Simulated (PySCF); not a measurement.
# CH5F2NSi: core binding energies at several levels of theory, part 2 of 3

PySCF 2.14.0. Atoms count from 0. Earlier steps stand in the parts before.

### Step 6. X-ray photoelectron lines: PBE, X2C

What the job is given:

```
{"job": {"kind": "xps", "xc": "PBE"}, "charge": 0, "multiplicity": 1}
C      1.338615     0.336003    -0.369423
N      0.304455    -0.158162     0.510542
Si    -1.341708    -0.314089     0.133381
F     -2.153784    -0.320695     1.527343
F     -1.783177     0.962986    -0.751051
H      2.003889    -0.460108    -0.750508
H      1.967823     1.091235     0.130202
H      0.881696     0.831516    -1.238554
H      0.624102    -0.494305     1.411626
H     -1.794446    -1.499855    -0.624767
```

Method: delta-SCF UKS PBE, pcX-2 on the ionised atom, pcseg-1 elsewhere, spin-free X2C.

What it wrote:

```text
ground state, core basis on atom 0 (C), 130 functions
  cycle   1  E = -585.32976844  |g| = 7.50e-01
  cycle   2  E = -585.05601001  |g| = 1.46e+00
  cycle   3  E = -585.43462201  |g| = 8.09e-02
  cycle   4  E = -585.43564297  |g| = 4.98e-02
  cycle   5  E = -585.43614264  |g| = 1.23e-02
  cycle   6  E = -585.43617058  |g| = 5.38e-03
  cycle   7  E = -585.43617715  |g| = 4.74e-04
  E(ground) = -585.43670319 Eh
hole in C 1s of atom 0
  cycle   1  E = -574.19082562  |g| = 1.52e+00
  cycle   2  E = -573.10347772  |g| = 2.10e+00
  cycle   3  E = -574.66727076  |g| = 4.05e-01
  cycle   4  E = -574.69199429  |g| = 3.48e-01
  cycle   5  E = -574.73031844  |g| = 7.12e-02
  cycle   6  E = -574.73221893  |g| = 1.30e-02
  cycle   7  E = -574.73226007  |g| = 7.66e-03
  cycle   8  E = -574.73228152  |g| = 1.38e-03
  cycle   9  E = -574.73228174  |g| = 2.83e-04
  E(ion) = -574.73278061 Eh   <S^2> = 0.7606   hole on atom = 1.000   binding energy = 291.269 eV
ground state, core basis on atom 1 (N), 130 functions
  cycle   1  E = -585.45034400  |g| = 9.08e-02
  cycle   2  E = -585.45017690  |g| = 3.50e-02
  cycle   3  E = -585.44986911  |g| = 5.28e-02
  cycle   4  E = -585.45041869  |g| = 4.02e-03
  cycle   5  E = -585.45042170  |g| = 8.33e-04
  cycle   6  E = -585.45042231  |g| = 1.68e-04
  E(ground) = -585.45089898 Eh
hole in N 1s of atom 1
  cycle   1  E = -569.89574554  |g| = 1.89e+00
  cycle   2  E = -568.93040195  |g| = 2.32e+00
  cycle   3  E = -570.51981212  |g| = 4.51e-01
  cycle   4  E = -570.55312080  |g| = 3.37e-01
  cycle   5  E = -570.58883245  |g| = 6.90e-02
  cycle   6  E = -570.59051569  |g| = 7.36e-03
  cycle   7  E = -570.59053257  |g| = 3.67e-03
  cycle   8  E = -570.59053793  |g| = 1.16e-03
  cycle   9  E = -570.59053804  |g| = 5.07e-04
  cycle  10  E = -570.59053812  |g| = 1.23e-04
  E(ion) = -570.59092735 Eh   <S^2> = 0.7584   hole on atom = 1.000   binding energy = 404.360 eV
ground state, core basis on atom 2 (Si), 141 functions
  cycle   1  E = -585.52569853  |g| = 2.75e-01
  cycle   2  E = -585.52558862  |g| = 8.07e-02
  cycle   3  E = -585.52536778  |g| = 8.01e-02
  cycle   4  E = -585.52645732  |g| = 2.22e-02
  cycle   5  E = -585.52655113  |g| = 2.05e-03
  cycle   6  E = -585.52655075  |g| = 7.90e-04
  cycle   7  E = -585.52655240  |g| = 1.49e-04
  E(ground) = -585.52620528 Eh
hole in Si 1s of atom 2
  cycle   1  E = -516.64187839  |g| = 4.42e+00
  cycle   2  E = -516.35286550  |g| = 2.50e+00
  cycle   3  E = -516.99161025  |g| = 1.26e+00
  cycle   4  E = -517.61127248  |g| = 4.98e-01
  cycle   5  E = -517.68578969  |g| = 1.57e-01
  cycle   6  E = -517.69585188  |g| = 6.84e-02
  cycle   7  E = -517.69759605  |g| = 2.14e-02
  cycle   8  E = -517.69778102  |g| = 5.74e-03
  cycle   9  E = -517.69779568  |g| = 1.19e-03
  cycle  10  E = -517.69779616  |g| = 3.82e-04
  E(ion) = -517.69746041 Eh   <S^2> = 0.7512   hole on atom = 1.000   binding energy = 1845.714 eV
hole in Si 2p of atom 2
  cycle   1  E = -581.23876071  |g| = 1.24e+00
  cycle   2  E = -580.93377418  |g| = 1.37e+00
  cycle   3  E = -581.43328552  |g| = 5.34e-01
  cycle   4  E = -581.54119594  |g| = 1.30e-01
  cycle   5  E = -581.54667287  |g| = 4.02e-02
  cycle   6  E = -581.54746227  |g| = 1.03e-02
  cycle   7  E = -581.54750956  |g| = 2.35e-03
  cycle   8  E = -581.54751112  |g| = 1.19e-03
  cycle   9  E = -581.54751144  |g| = 4.54e-04
  E(ion) = -581.54716480 Eh   <S^2> = 0.7515   hole on atom = 1.002   binding energy = 108.275 eV
  2p3/2 = 108.145 eV   2p1/2 = 108.779 eV
ground state, core basis on atom 3 (F), 130 functions
  cycle   1  E = -585.48914772  |g| = 1.41e-01
  cycle   2  E = -585.48848115  |g| = 7.98e-02
  cycle   3  E = -585.48817861  |g| = 9.24e-02
  cycle   4  E = -585.48950454  |g| = 6.95e-03
  cycle   5  E = -585.48951985  |g| = 1.66e-03
  cycle   6  E = -585.48951607  |g| = 4.58e-04
  E(ground) = -585.48934220 Eh
hole in F 1s of atom 3
  cycle   1  E = -559.17670327  |g| = 2.62e+00
  cycle   2  E = -558.79009942  |g| = 2.40e+00
  cycle   3  E = -559.96105370  |g| = 5.40e-01
  cycle   4  E = -559.93422305  |g| = 5.52e-01
  cycle   5  E = -560.07582773  |g| = 7.95e-02
  cycle   6  E = -560.07743209  |g| = 5.89e-02
  cycle   7  E = -560.07858981  |g| = 8.33e-03
  cycle   8  E = -560.07861981  |g| = 2.73e-03
  cycle   9  E = -560.07862362  |g| = 5.91e-04
  cycle  10  E = -560.07862265  |g| = 8.03e-05
  E(ion) = -560.07822371 Eh   <S^2> = 0.7541   hole on atom = 1.000   binding energy = 691.472 eV
```

It took 15 s on 1 thread of Arm Neoverse V1, shared host; peak memory 0.49 GiB.

Binding energies by hole, beside the orbital energy of the ground state; the difference holds orbital relaxation and, for a density functional, its self-interaction error:

```tsv
hole	stands for	environment	ΔSCF (eV; 2p as the shell's mean)	−ε (eV)	⟨S²⟩
C1s on C0	C0	methyl carbon bonded to N	291.27	270.1	0.761
N1s on N1	N1	nitrogen bonded to C, Si, H	404.36	380.8	0.758
Si1s on Si2	Si2	silicon bonded to 2 F, N, H	1845.71	1785.1	0.751
Si2p on Si2	Si2	silicon bonded to 2 F, N, H	108.36	95.5	0.751
F1s on F3	F3, F4	fluorine bonded to Si	691.47	660.4	0.754
```

Each hole run stands for the others of its class of like atoms.

With the spin-orbit splitting: Si2 2p3/2 108.14, 2p1/2 108.78 eV. The table gives each 2p level as the mean over the whole 2p shell (two parts 2p3/2, one part 2p1/2), which differs a little from the single hole in the log.

### Step 7. Core holes by ΔSCF: HF, X2C

Same as in step 6 but for these lines:

```diff
@@ -1,2 +1,2 @@
-{"job": {"kind": "xps", "xc": "PBE"}, "charge": 0, "multiplicity": 1}
+{"job": {"kind": "xps", "xc": "HF"}, "charge": 0, "multiplicity": 1}
 C      1.338615     0.336003    -0.369423
```

With the program's defaults for keys left out, this is: delta-SCF UKS HF, pcX-2 on the ionised atom, pcseg-1 elsewhere, spin-free X2C.

What it wrote:

```text
ground state, core basis on atom 0 (C), 130 functions
  cycle   1  E = -583.77775158  |g| = 6.20e-01
  cycle   2  E = -583.84515094  |g| = 3.47e-01
  cycle   3  E = -583.86464070  |g| = 5.40e-02
  cycle   4  E = -583.86546797  |g| = 1.01e-02
  cycle   5  E = -583.86550123  |g| = 2.75e-03
  cycle   6  E = -583.86550356  |g| = 8.60e-04
  cycle   7  E = -583.86550388  |g| = 2.44e-04
  E(ground) = -583.86550388 Eh
hole in C 1s of atom 0
  cycle   1  E = -572.58913981  |g| = 1.48e+00
  cycle   2  E = -572.94911634  |g| = 7.36e-01
  cycle   3  E = -573.12283333  |g| = 1.04e-01
  cycle   4  E = -573.12730468  |g| = 2.43e-02
  cycle   5  E = -573.12786251  |g| = 1.61e-02
  cycle   6  E = -573.12830743  |g| = 9.01e-03
  cycle   7  E = -573.12852515  |g| = 2.43e-03
  cycle   8  E = -573.12853750  |g| = 8.62e-04
  cycle   9  E = -573.12853818  |g| = 2.94e-04
  E(ion) = -573.12853818 Eh   <S^2> = 0.7882   hole on atom = 1.000   binding energy = 292.168 eV
ground state, core basis on atom 1 (N), 130 functions
  cycle   1  E = -583.88253148  |g| = 3.32e-02
  cycle   2  E = -583.88264446  |g| = 5.57e-03
  cycle   3  E = -583.88265029  |g| = 2.82e-03
  cycle   4  E = -583.88265187  |g| = 4.04e-04
  E(ground) = -583.88265187 Eh
hole in N 1s of atom 1
  cycle   1  E = -568.31395856  |g| = 1.85e+00
  cycle   2  E = -568.73230052  |g| = 1.01e+00
  cycle   3  E = -569.00011983  |g| = 1.10e-01
  cycle   4  E = -569.00423699  |g| = 2.38e-02
  cycle   5  E = -569.00465606  |g| = 1.46e-02
  cycle   6  E = -569.00489266  |g| = 6.45e-03
  cycle   7  E = -569.00495959  |g| = 1.82e-03
  cycle   8  E = -569.00496448  |g| = 6.07e-04
  cycle   9  E = -569.00496494  |g| = 2.24e-04
  E(ion) = -569.00496494 Eh   <S^2> = 0.7750   hole on atom = 1.000   binding energy = 404.842 eV
ground state, core basis on atom 2 (Si), 141 functions
  cycle   1  E = -583.96097346  |g| = 8.54e-02
  cycle   2  E = -583.96158031  |g| = 1.65e-02
  cycle   3  E = -583.96162178  |g| = 6.89e-03
  cycle   4  E = -583.96163188  |g| = 1.31e-03
  cycle   5  E = -583.96163244  |g| = 3.48e-04
  E(ground) = -583.96163244 Eh
hole in Si 1s of atom 2
  cycle   1  E = -514.94004799  |g| = 4.31e+00
  cycle   2  E = -515.85067317  |g| = 9.94e-01
  cycle   3  E = -515.94338519  |g| = 1.51e-01
  cycle   4  E = -515.94946718  |g| = 6.04e-02
  cycle   5  E = -515.95071027  |g| = 7.42e-03
  cycle   6  E = -515.95075819  |g| = 3.14e-03
  cycle   7  E = -515.95076895  |g| = 1.38e-03
  cycle   8  E = -515.95077168  |g| = 6.78e-04
  cycle   9  E = -515.95077240  |g| = 2.77e-04
  E(ion) = -515.95077240 Eh   <S^2> = 0.7533   hole on atom = 1.000   binding energy = 1850.670 eV
hole in Si 2p of atom 2
  cycle   1  E = -579.66278285  |g| = 1.21e+00
  cycle   2  E = -579.92037150  |g| = 4.09e-01
  cycle   3  E = -579.95129068  |g| = 7.52e-02
  cycle   4  E = -579.95309046  |g| = 2.55e-02
  cycle   5  E = -579.95341165  |g| = 6.77e-03
  cycle   6  E = -579.95347067  |g| = 3.32e-03
  cycle   7  E = -579.95348926  |g| = 1.60e-03
  cycle   8  E = -579.95349410  |g| = 7.51e-04
  cycle   9  E = -579.95349521  |g| = 2.75e-04
  E(ion) = -579.95349521 Eh   <S^2> = 0.7577   hole on atom = 1.003   binding energy = 109.067 eV
  2p3/2 = 108.907 eV   2p1/2 = 109.506 eV
ground state, core basis on atom 3 (F), 130 functions
  cycle   1  E = -583.92372794  |g| = 4.07e-02
  cycle   2  E = -583.92384776  |g| = 9.93e-03
  cycle   3  E = -583.92386072  |g| = 5.02e-03
  cycle   4  E = -583.92386452  |g| = 6.71e-04
  cycle   5  E = -583.92386474  |g| = 1.84e-04
  E(ground) = -583.92386474 Eh
hole in F 1s of atom 3
  cycle   1  E = -557.61109581  |g| = 2.56e+00
  cycle   2  E = -558.28175556  |g| = 1.15e+00
  cycle   3  E = -558.49156118  |g| = 7.74e-02
  cycle   4  E = -558.49300334  |g| = 1.84e-02
  cycle   5  E = -558.49317593  |g| = 9.86e-03
  cycle   6  E = -558.49322992  |g| = 2.93e-03
  cycle   7  E = -558.49323586  |g| = 5.45e-04
  cycle   8  E = -558.49323618  |g| = 2.50e-04
  E(ion) = -558.49323618 Eh   <S^2> = 0.7606   hole on atom = 1.000   binding energy = 692.003 eV
```

Wall time 15 s (1 thread of Arm Neoverse V1, shared host); peak memory 0.49 GiB.

The holes in one table. −ε is the ground-state orbital energy:

```tsv
hole	stands for	environment	ΔSCF (eV; 2p as the shell's mean)	−ε (eV)	⟨S²⟩
C1s on C0	C0	methyl carbon bonded to N	292.17	306.8	0.788
N1s on N1	N1	nitrogen bonded to C, Si, H	404.84	423.6	0.775
Si1s on Si2	Si2	silicon bonded to 2 F, N, H	1850.67	1878.2	0.753
Si2p on Si2	Si2	silicon bonded to 2 F, N, H	109.11	117.0	0.758
F1s on F3	F3, F4	fluorine bonded to Si	692.00	716.0	0.761
```

Each hole run stands for the others of its class of like atoms.

With the spin-orbit splitting: Si2 2p3/2 108.91, 2p1/2 109.51 eV. The table gives each 2p level as the mean over the whole 2p shell (two parts 2p3/2, one part 2p1/2), which differs a little from the single hole in the log.

### Step 8. Core holes by ΔSCF: SCAN, X2C

Same as in step 7 but for these lines:

```diff
@@ -1,2 +1,2 @@
-{"job": {"kind": "xps", "xc": "HF"}, "charge": 0, "multiplicity": 1}
+{"job": {"kind": "xps", "basis": "pcX-1"}, "charge": 0, "multiplicity": 1}
 C      1.338615     0.336003    -0.369423
```

Method: delta-SCF UKS SCAN, pcX-1 on the ionised atom, pcseg-1 elsewhere, spin-free X2C.

What it wrote:

```text
ground state, core basis on atom 0 (C), 109 functions
  cycle   1  E = -585.69148079  |g| = 7.47e-01
  cycle   2  E = -585.51350450  |g| = 1.27e+00
  cycle   3  E = -585.78962471  |g| = 7.91e-02
  cycle   4  E = -585.79043577  |g| = 4.70e-02
  cycle   5  E = -585.79090053  |g| = 8.36e-03
  cycle   6  E = -585.79091627  |g| = 3.36e-03
  cycle   7  E = -585.79091967  |g| = 6.01e-04
  cycle   8  E = -585.79091937  |g| = 8.21e-05
  E(ground) = -585.81808841 Eh
hole in C 1s of atom 0
  cycle   1  E = -574.50978290  |g| = 1.50e+00
  cycle   2  E = -573.91542169  |g| = 1.75e+00
  cycle   3  E = -575.01003539  |g| = 3.39e-01
  cycle   4  E = -575.04212810  |g| = 1.84e-01
  cycle   5  E = -575.05179915  |g| = 5.75e-02
  cycle   6  E = -575.05288857  |g| = 1.22e-02
  cycle   7  E = -575.05294799  |g| = 6.40e-03
  cycle   8  E = -575.05296998  |g| = 2.43e-03
  cycle   9  E = -575.05297573  |g| = 1.37e-03
  cycle  10  E = -575.05297545  |g| = 8.46e-04
  cycle  11  E = -575.05297696  |g| = 1.01e-04
  E(ion) = -575.07943949 Eh   <S^2> = 0.7697   hole on atom = 1.000   binding energy = 292.214 eV
ground state, core basis on atom 1 (N), 109 functions
  cycle   1  E = -585.79113919  |g| = 5.14e-02
  cycle   2  E = -585.79062456  |g| = 6.98e-02
  cycle   3  E = -585.79165449  |g| = 7.60e-03
  cycle   4  E = -585.79166061  |g| = 5.36e-03
  cycle   5  E = -585.79166674  |g| = 6.44e-04
  cycle   6  E = -585.79166710  |g| = 2.23e-04
  E(ground) = -585.81728293 Eh
hole in N 1s of atom 1
  cycle   1  E = -570.20761095  |g| = 1.86e+00
  cycle   2  E = -569.60691342  |g| = 2.03e+00
  cycle   3  E = -570.84103851  |g| = 4.20e-01
  cycle   4  E = -570.87952382  |g| = 2.44e-01
  cycle   5  E = -570.89755339  |g| = 5.30e-02
  cycle   6  E = -570.89849832  |g| = 7.05e-03
  cycle   7  E = -570.89851872  |g| = 3.03e-03
  cycle   8  E = -570.89852437  |g| = 9.49e-04
  cycle   9  E = -570.89852566  |g| = 4.31e-04
  E(ion) = -570.92407691 Eh   <S^2> = 0.7640   hole on atom = 1.000   binding energy = 405.265 eV
ground state, core basis on atom 2 (Si), 121 functions
  cycle   1  E = -585.89510628  |g| = 1.89e-01
  cycle   2  E = -585.89469370  |g| = 7.36e-02
  cycle   3  E = -585.89460686  |g| = 7.02e-02
  cycle   4  E = -585.89564870  |g| = 1.00e-02
  cycle   5  E = -585.89566182  |g| = 2.18e-03
  cycle   6  E = -585.89566399  |g| = 3.77e-04
  E(ground) = -585.88100588 Eh
hole in Si 1s of atom 2
  cycle   1  E = -516.89294273  |g| = 4.34e+00
  cycle   2  E = -517.04599643  |g| = 2.12e+00
  cycle   3  E = -517.49742820  |g| = 9.83e-01
  cycle   4  E = -517.87370109  |g| = 3.54e-01
  cycle   5  E = -517.91168326  |g| = 9.39e-02
  cycle   6  E = -517.91473793  |g| = 4.81e-02
  cycle   7  E = -517.91556864  |g| = 1.78e-02
  cycle   8  E = -517.91570781  |g| = 3.64e-03
  cycle   9  E = -517.91571356  |g| = 1.21e-03
  cycle  10  E = -517.91571465  |g| = 3.23e-04
  E(ion) = -517.91159805 Eh   <S^2> = 0.7520   hole on atom = 1.000   binding energy = 1849.542 eV
hole in Si 2p of atom 2
  cycle   1  E = -581.55997790  |g| = 1.23e+00
  cycle   2  E = -581.47389124  |g| = 1.10e+00
  cycle   3  E = -581.78514290  |g| = 4.31e-01
  cycle   4  E = -581.85494498  |g| = 9.40e-02
  cycle   5  E = -581.85756064  |g| = 2.97e-02
  cycle   6  E = -581.85789799  |g| = 1.51e-02
  cycle   7  E = -581.85798437  |g| = 5.47e-03
  cycle   8  E = -581.85799764  |g| = 1.66e-03
  cycle   9  E = -581.85799713  |g| = 2.47e-04
  E(ion) = -581.85561092 Eh   <S^2> = 0.7514   hole on atom = 1.003   binding energy = 109.537 eV
  2p3/2 = 109.402 eV   2p1/2 = 110.033 eV
ground state, core basis on atom 3 (F), 109 functions
  cycle   1  E = -585.78848485  |g| = 5.11e-02
  cycle   2  E = -585.78832959  |g| = 5.10e-02
  cycle   3  E = -585.78870972  |g| = 1.91e-02
  cycle   4  E = -585.78876568  |g| = 3.49e-03
  cycle   5  E = -585.78876843  |g| = 1.05e-03
  cycle   6  E = -585.78876690  |g| = 2.70e-04
  E(ground) = -585.81898154 Eh
hole in F 1s of atom 3
  cycle   1  E = -559.45148204  |g| = 2.57e+00
  cycle   2  E = -559.38225965  |g| = 2.08e+00
  cycle   3  E = -560.26570549  |g| = 3.80e-01
  cycle   4  E = -560.27240031  |g| = 3.13e-01
  cycle   5  E = -560.31787231  |g| = 3.72e-02
  cycle   6  E = -560.31835156  |g| = 2.13e-02
  cycle   7  E = -560.31851170  |g| = 4.54e-03
  cycle   8  E = -560.31851881  |g| = 1.83e-03
  cycle   9  E = -560.31852082  |g| = 4.66e-04
  E(ion) = -560.35499212 Eh   <S^2> = 0.7561   hole on atom = 1.000   binding energy = 692.910 eV
```

It took 19 s on 1 thread of Arm Neoverse V1, shared host; peak memory 0.49 GiB.

The holes in one table. −ε is the ground-state orbital energy:

```tsv
hole	stands for	environment	ΔSCF (eV; 2p as the shell's mean)	−ε (eV)	⟨S²⟩
C1s on C0	C0	methyl carbon bonded to N	292.21	274.6	0.770
N1s on N1	N1	nitrogen bonded to C, Si, H	405.26	385.9	0.764
Si1s on Si2	Si2	silicon bonded to 2 F, N, H	1849.54	1795.5	0.752
Si2p on Si2	Si2	silicon bonded to 2 F, N, H	109.61	98.1	0.751
F1s on F3	F3, F4	fluorine bonded to Si	692.91	666.1	0.756
```

Each hole run stands for the others of its class of like atoms.

With the spin-orbit splitting: Si2 2p3/2 109.40, 2p1/2 110.03 eV. The table gives each 2p level as the mean over the whole 2p shell (two parts 2p3/2, one part 2p1/2), which differs a little from the single hole in the log.

### Step 9. Core-electron binding energies: SCAN, X2C

Same as in step 8 but for these lines:

```diff
@@ -1,2 +1,2 @@
-{"job": {"kind": "xps", "basis": "pcX-1"}, "charge": 0, "multiplicity": 1}
+{"job": {"kind": "xps", "basis": "def2-TZVP"}, "charge": 0, "multiplicity": 1}
 C      1.338615     0.336003    -0.369423
```

Level: delta-SCF UKS SCAN, def2-TZVP on the ionised atom, pcseg-1 elsewhere, spin-free X2C.

What it wrote:

```text
ground state, core basis on atom 0 (C), 116 functions
  cycle   1  E = -585.70901086  |g| = 7.50e-01
  cycle   2  E = -585.52717858  |g| = 1.28e+00
  cycle   3  E = -585.80893818  |g| = 7.85e-02
  cycle   4  E = -585.80976864  |g| = 4.53e-02
  cycle   5  E = -585.81020410  |g| = 8.80e-03
  cycle   6  E = -585.81021966  |g| = 3.43e-03
  cycle   7  E = -585.81022189  |g| = 6.89e-04
  cycle   8  E = -585.81022326  |g| = 1.08e-04
  E(ground) = -585.83772947 Eh
hole in C 1s of atom 0
  cycle   1  E = -574.52839767  |g| = 1.46e+00
  cycle   2  E = -573.97379394  |g| = 1.62e+00
  cycle   3  E = -575.00304103  |g| = 3.71e-01
  cycle   4  E = -575.04945869  |g| = 1.73e-01
  cycle   5  E = -575.05827890  |g| = 4.84e-02
  cycle   6  E = -575.05907101  |g| = 1.31e-02
  cycle   7  E = -575.05914224  |g| = 6.58e-03
  cycle   8  E = -575.05916734  |g| = 2.54e-03
  cycle   9  E = -575.05917497  |g| = 1.37e-03
  cycle  10  E = -575.05917582  |g| = 8.61e-04
  cycle  11  E = -575.05917579  |g| = 1.35e-04
  E(ion) = -575.08562372 Eh   <S^2> = 0.7689   hole on atom = 1.000   binding energy = 292.580 eV
ground state, core basis on atom 1 (N), 116 functions
  cycle   1  E = -585.82389988  |g| = 2.23e-02
  cycle   2  E = -585.82386922  |g| = 2.54e-02
  cycle   3  E = -585.82400473  |g| = 5.02e-03
  cycle   4  E = -585.82401061  |g| = 2.16e-03
  cycle   5  E = -585.82401124  |g| = 6.69e-04
  cycle   6  E = -585.82401166  |g| = 1.37e-04
  E(ground) = -585.85010697 Eh
hole in N 1s of atom 1
  cycle   1  E = -570.23530838  |g| = 1.81e+00
  cycle   2  E = -569.66789656  |g| = 1.86e+00
  cycle   3  E = -570.83397614  |g| = 4.69e-01
  cycle   4  E = -570.89285847  |g| = 2.46e-01
  cycle   5  E = -570.91119753  |g| = 5.12e-02
  cycle   6  E = -570.91211461  |g| = 5.75e-03
  cycle   7  E = -570.91213142  |g| = 2.89e-03
  cycle   8  E = -570.91213506  |g| = 1.19e-03
  cycle   9  E = -570.91213580  |g| = 6.39e-04
  cycle  10  E = -570.91213564  |g| = 3.17e-04
  E(ion) = -570.93765661 Eh   <S^2> = 0.7634   hole on atom = 1.000   binding energy = 405.788 eV
ground state, core basis on atom 2 (Si), 118 functions
  cycle   1  E = -585.85811807  |g| = 7.64e-02
  cycle   2  E = -585.85748769  |g| = 9.82e-02
  cycle   3  E = -585.85896617  |g| = 2.13e-02
  cycle   4  E = -585.85903514  |g| = 2.46e-03
  cycle   5  E = -585.85903613  |g| = 1.41e-03
  cycle   6  E = -585.85903699  |g| = 3.26e-04
  E(ground) = -585.84506998 Eh
hole in Si 1s of atom 2
  cycle   1  E = -516.84206540  |g| = 2.95e+00
  cycle   2  E = -516.88350410  |g| = 1.79e+00
  cycle   3  E = -517.36881108  |g| = 9.26e-01
  cycle   4  E = -517.72949832  |g| = 2.28e-01
  cycle   5  E = -517.74457127  |g| = 8.18e-02
  cycle   6  E = -517.74708468  |g| = 4.01e-02
  cycle   7  E = -517.74773311  |g| = 8.53e-03
  cycle   8  E = -517.74776292  |g| = 2.98e-03
  cycle   9  E = -517.74776699  |g| = 7.97e-04
  cycle  10  E = -517.74776794  |g| = 2.94e-04
  E(ion) = -517.74399530 Eh   <S^2> = 0.7517   hole on atom = 1.000   binding energy = 1853.125 eV
hole in Si 2p of atom 2
  cycle   1  E = -581.52844095  |g| = 1.19e+00
  cycle   2  E = -581.39834119  |g| = 1.09e+00
  cycle   3  E = -581.73509854  |g| = 4.79e-01
  cycle   4  E = -581.82199763  |g| = 9.49e-02
  cycle   5  E = -581.82499215  |g| = 2.81e-02
  cycle   6  E = -581.82526424  |g| = 1.66e-02
  cycle   7  E = -581.82537550  |g| = 4.39e-03
  cycle   8  E = -581.82538221  |g| = 1.48e-03
  cycle   9  E = -581.82538346  |g| = 2.83e-04
  E(ion) = -581.82483699 Eh   <S^2> = 0.7514   hole on atom = 1.003   binding energy = 109.396 eV
  2p3/2 = 109.262 eV   2p1/2 = 109.882 eV
ground state, core basis on atom 3 (F), 116 functions
  cycle   1  E = -585.85101160  |g| = 8.11e-02
  cycle   2  E = -585.84948624  |g| = 1.30e-01
  cycle   3  E = -585.85176018  |g| = 1.36e-02
  cycle   4  E = -585.85178889  |g| = 3.10e-03
  cycle   5  E = -585.85178945  |g| = 1.24e-03
  cycle   6  E = -585.85179094  |g| = 1.83e-04
  E(ground) = -585.88167999 Eh
hole in F 1s of atom 3
  cycle   1  E = -559.50297662  |g| = 2.46e+00
  cycle   2  E = -559.47317834  |g| = 1.84e+00
  cycle   3  E = -560.29600428  |g| = 4.15e-01
  cycle   4  E = -560.31866707  |g| = 3.01e-01
  cycle   5  E = -560.35981114  |g| = 4.14e-02
  cycle   6  E = -560.36044674  |g| = 1.88e-02
  cycle   7  E = -560.36057432  |g| = 4.50e-03
  cycle   8  E = -560.36058028  |g| = 2.00e-03
  cycle   9  E = -560.36058093  |g| = 4.55e-04
  E(ion) = -560.39725386 Eh   <S^2> = 0.7559   hole on atom = 1.000   binding energy = 693.467 eV
```

It took 21 s on 1 thread of Arm Neoverse V1, shared host; peak memory 0.49 GiB.

The holes in one table. −ε is the ground-state orbital energy:

```tsv
hole	stands for	environment	ΔSCF (eV; 2p as the shell's mean)	−ε (eV)	⟨S²⟩
C1s on C0	C0	methyl carbon bonded to N	292.58	274.6	0.769
N1s on N1	N1	nitrogen bonded to C, Si, H	405.79	386.0	0.763
Si1s on Si2	Si2	silicon bonded to 2 F, N, H	1853.12	1796.3	0.752
Si2p on Si2	Si2	silicon bonded to 2 F, N, H	109.47	98.0	0.751
F1s on F3	F3, F4	fluorine bonded to Si	693.47	666.6	0.756
```

Each hole run stands for the others of its class of like atoms.

With the spin-orbit splitting: Si2 2p3/2 109.26, 2p1/2 109.88 eV. The table gives each 2p level as the mean over the whole 2p shell (two parts 2p3/2, one part 2p1/2), which differs a little from the single hole in the log.

(Part 2 of 3 ends here.)
